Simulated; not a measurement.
# W35Te73: the cost of one run

Program: an electronic-structure code, PAW, plane waves. These are calculated values, not measurements.

### 1 The starting cell

108 atoms (35 W, 73 Te); a = 20.973 Å, b = 20.973 Å, c = 18.000 Å, α = 90.00°, β = 90.00°, γ = 120.00°. All atoms were shaken off their sites by about 0.02 Å along each axis. Defect site 1: (0.389, 0.444, 0.500).

Plan of the steps: (2) PBEsol relaxation at the Γ point alone, on 1 × NVIDIA H100 80GB HBM3 with 10 threads of AMD EPYC 7R13; (3) HSE06 single point at the Γ point alone, on 1 × NVIDIA H100 80GB HBM3 with 10 threads of AMD EPYC 7R13.

### 2 Relaxing the atoms with PBEsol

The input, in.yaml:

```yaml
crystal:
  lattice:
    - [20.973354, 0.000000, 0.000000]
    - [-10.486674, 18.163458, 0.000000]
    - [0.000000, 0.000000, 18.000000]
  atoms:
    - { symbol: W, position: [0.055671, 0.110901, 0.500677] }
    - { symbol: W, position: [0.054027, 0.276058, 0.500073] }
    - { symbol: W, position: [0.057803, 0.445996, 0.499511] }
    - { symbol: W, position: [0.057616, 0.613112, 0.500411] }
    - { symbol: W, position: [0.056169, 0.778528, 0.502947] }
    - { symbol: W, position: [0.055412, 0.944007, 0.499726] }
    - { symbol: W, position: [0.220842, 0.111713, 0.500380] }
    - { symbol: W, position: [0.223283, 0.279478, 0.501366] }
    - { symbol: W, position: [0.222322, 0.444978, 0.500454] }
    - { symbol: W, position: [0.223720, 0.612650, 0.500163] }
    - { symbol: W, position: [0.222575, 0.777673, 0.499196] }
    - { symbol: W, position: [0.220859, 0.944683, 0.498421] }
    - { symbol: W, position: [0.388492, 0.111470, 0.498972] }
    - { symbol: W, position: [0.388164, 0.277211, 0.501069] }
    - { symbol: W, position: [0.388048, 0.609990, 0.499399] }
    - { symbol: W, position: [0.388244, 0.777504, 0.499605] }
    - { symbol: W, position: [0.391572, 0.945145, 0.499811] }
    - { symbol: W, position: [0.556603, 0.110994, 0.500154] }
    - { symbol: W, position: [0.553353, 0.277301, 0.501189] }
    - { symbol: W, position: [0.556687, 0.444327, 0.499159] }
    - { symbol: W, position: [0.555542, 0.610164, 0.500626] }
    - { symbol: W, position: [0.555780, 0.778131, 0.500648] }
    - { symbol: W, position: [0.555802, 0.944730, 0.501132] }
    - { symbol: W, position: [0.722006, 0.112540, 0.500627] }
    - { symbol: W, position: [0.721491, 0.277896, 0.501197] }
    - { symbol: W, position: [0.721422, 0.443600, 0.501875] }
    - { symbol: W, position: [0.723109, 0.612314, 0.501180] }
    - { symbol: W, position: [0.722815, 0.777316, 0.497415] }
    - { symbol: W, position: [0.723902, 0.944417, 0.498697] }
    - { symbol: W, position: [0.887218, 0.109249, 0.501443] }
    - { symbol: W, position: [0.889623, 0.277568, 0.500217] }
    - { symbol: W, position: [0.887312, 0.442361, 0.500531] }
    - { symbol: W, position: [0.888474, 0.611398, 0.501450] }
    - { symbol: W, position: [0.888210, 0.777754, 0.499443] }
    - { symbol: W, position: [0.889503, 0.944057, 0.499748] }
    - { symbol: Te, position: [0.388646, 0.444413, 0.498850] }
    - { symbol: Te, position: [0.111399, 0.056140, 0.598918] }
    - { symbol: Te, position: [0.110271, 0.221820, 0.602003] }
    - { symbol: Te, position: [0.112348, 0.387683, 0.599653] }
    - { symbol: Te, position: [0.110252, 0.555872, 0.602872] }
    - { symbol: Te, position: [0.112411, 0.722788, 0.599597] }
    - { symbol: Te, position: [0.108788, 0.887284, 0.600612] }
    - { symbol: Te, position: [0.279198, 0.055628, 0.600013] }
    - { symbol: Te, position: [0.277761, 0.221661, 0.601104] }
    - { symbol: Te, position: [0.278566, 0.389371, 0.601359] }
    - { symbol: Te, position: [0.279293, 0.555894, 0.599740] }
    - { symbol: Te, position: [0.278931, 0.721912, 0.601391] }
    - { symbol: Te, position: [0.276694, 0.888963, 0.600556] }
    - { symbol: Te, position: [0.445813, 0.056902, 0.599790] }
    - { symbol: Te, position: [0.443158, 0.223229, 0.599602] }
    - { symbol: Te, position: [0.444013, 0.388062, 0.600310] }
    - { symbol: Te, position: [0.444519, 0.555732, 0.601311] }
    - { symbol: Te, position: [0.442777, 0.720703, 0.600928] }
    - { symbol: Te, position: [0.443613, 0.890338, 0.600305] }
    - { symbol: Te, position: [0.613266, 0.057444, 0.601664] }
    - { symbol: Te, position: [0.612102, 0.222771, 0.600001] }
    - { symbol: Te, position: [0.612000, 0.388931, 0.600676] }
    - { symbol: Te, position: [0.614022, 0.558606, 0.602510] }
    - { symbol: Te, position: [0.612616, 0.722514, 0.598336] }
    - { symbol: Te, position: [0.611098, 0.888613, 0.599621] }
    - { symbol: Te, position: [0.778427, 0.055989, 0.599614] }
    - { symbol: Te, position: [0.778226, 0.222061, 0.601887] }
    - { symbol: Te, position: [0.776943, 0.388005, 0.601194] }
    - { symbol: Te, position: [0.779092, 0.557619, 0.600528] }
    - { symbol: Te, position: [0.777609, 0.722603, 0.600748] }
    - { symbol: Te, position: [0.777863, 0.889172, 0.599766] }
    - { symbol: Te, position: [0.944665, 0.056092, 0.600799] }
    - { symbol: Te, position: [0.945139, 0.223284, 0.601260] }
    - { symbol: Te, position: [0.943887, 0.388057, 0.600901] }
    - { symbol: Te, position: [0.945264, 0.555694, 0.599326] }
    - { symbol: Te, position: [0.944917, 0.723150, 0.600301] }
    - { symbol: Te, position: [0.943385, 0.889077, 0.599039] }
    - { symbol: Te, position: [0.110874, 0.053114, 0.399742] }
    - { symbol: Te, position: [0.112597, 0.222697, 0.398518] }
    - { symbol: Te, position: [0.109486, 0.386767, 0.397786] }
    - { symbol: Te, position: [0.110980, 0.554772, 0.401850] }
    - { symbol: Te, position: [0.111038, 0.722860, 0.399500] }
    - { symbol: Te, position: [0.109400, 0.885842, 0.398012] }
    - { symbol: Te, position: [0.277052, 0.054809, 0.399470] }
    - { symbol: Te, position: [0.278658, 0.223701, 0.400376] }
    - { symbol: Te, position: [0.278707, 0.388601, 0.399631] }
    - { symbol: Te, position: [0.277568, 0.555090, 0.399839] }
    - { symbol: Te, position: [0.277600, 0.722218, 0.399301] }
    - { symbol: Te, position: [0.280059, 0.889917, 0.398761] }
    - { symbol: Te, position: [0.442725, 0.056735, 0.398723] }
    - { symbol: Te, position: [0.444925, 0.221418, 0.398222] }
    - { symbol: Te, position: [0.443479, 0.388097, 0.399047] }
    - { symbol: Te, position: [0.442980, 0.553729, 0.398329] }
    - { symbol: Te, position: [0.442759, 0.721517, 0.399617] }
    - { symbol: Te, position: [0.445297, 0.888259, 0.400359] }
    - { symbol: Te, position: [0.610468, 0.054727, 0.400391] }
    - { symbol: Te, position: [0.610293, 0.221252, 0.398925] }
    - { symbol: Te, position: [0.610008, 0.388876, 0.399028] }
    - { symbol: Te, position: [0.608545, 0.554219, 0.398619] }
    - { symbol: Te, position: [0.609779, 0.721642, 0.399032] }
    - { symbol: Te, position: [0.609846, 0.886937, 0.400063] }
    - { symbol: Te, position: [0.776154, 0.054569, 0.400324] }
    - { symbol: Te, position: [0.777740, 0.224352, 0.400033] }
    - { symbol: Te, position: [0.777340, 0.389520, 0.398312] }
    - { symbol: Te, position: [0.777372, 0.555791, 0.400803] }
    - { symbol: Te, position: [0.779260, 0.722381, 0.398565] }
    - { symbol: Te, position: [0.778356, 0.890600, 0.398362] }
    - { symbol: Te, position: [0.945192, 0.056475, 0.399076] }
    - { symbol: Te, position: [0.943651, 0.221968, 0.399558] }
    - { symbol: Te, position: [0.943539, 0.387378, 0.398877] }
    - { symbol: Te, position: [0.944375, 0.555219, 0.397300] }
    - { symbol: Te, position: [0.942299, 0.722015, 0.399296] }
    - { symbol: Te, position: [0.945930, 0.890025, 0.399305] }
kpoints:
  mp_grid: { grid: [1, 1, 1] }
hamiltonian:
  xc: pbesol
scf:
  occupations: { method: fermi_dirac, width: 0.01 }
relax:
  f_tol: 0.03
  max_steps: 80
  escape_saddle: false
  adjacent_minimum: "off"
output:
  forces: true
  eigenvalues: true
  populations: true
```

Started as:

```sh
dft run in.yaml --threads 10 --pin off --max-ram 102600MiB --runs-dir r --events-out ev --progress --plain --backend cuda --devices 0, --max-vram 75GiB
```

Q: Estimate wall time and peak memory on 1 × NVIDIA H100 80GB HBM3 with 10 threads of AMD EPYC 7R13, shared host.

About 40 s, with a peak of 2.9 GiB on the host.
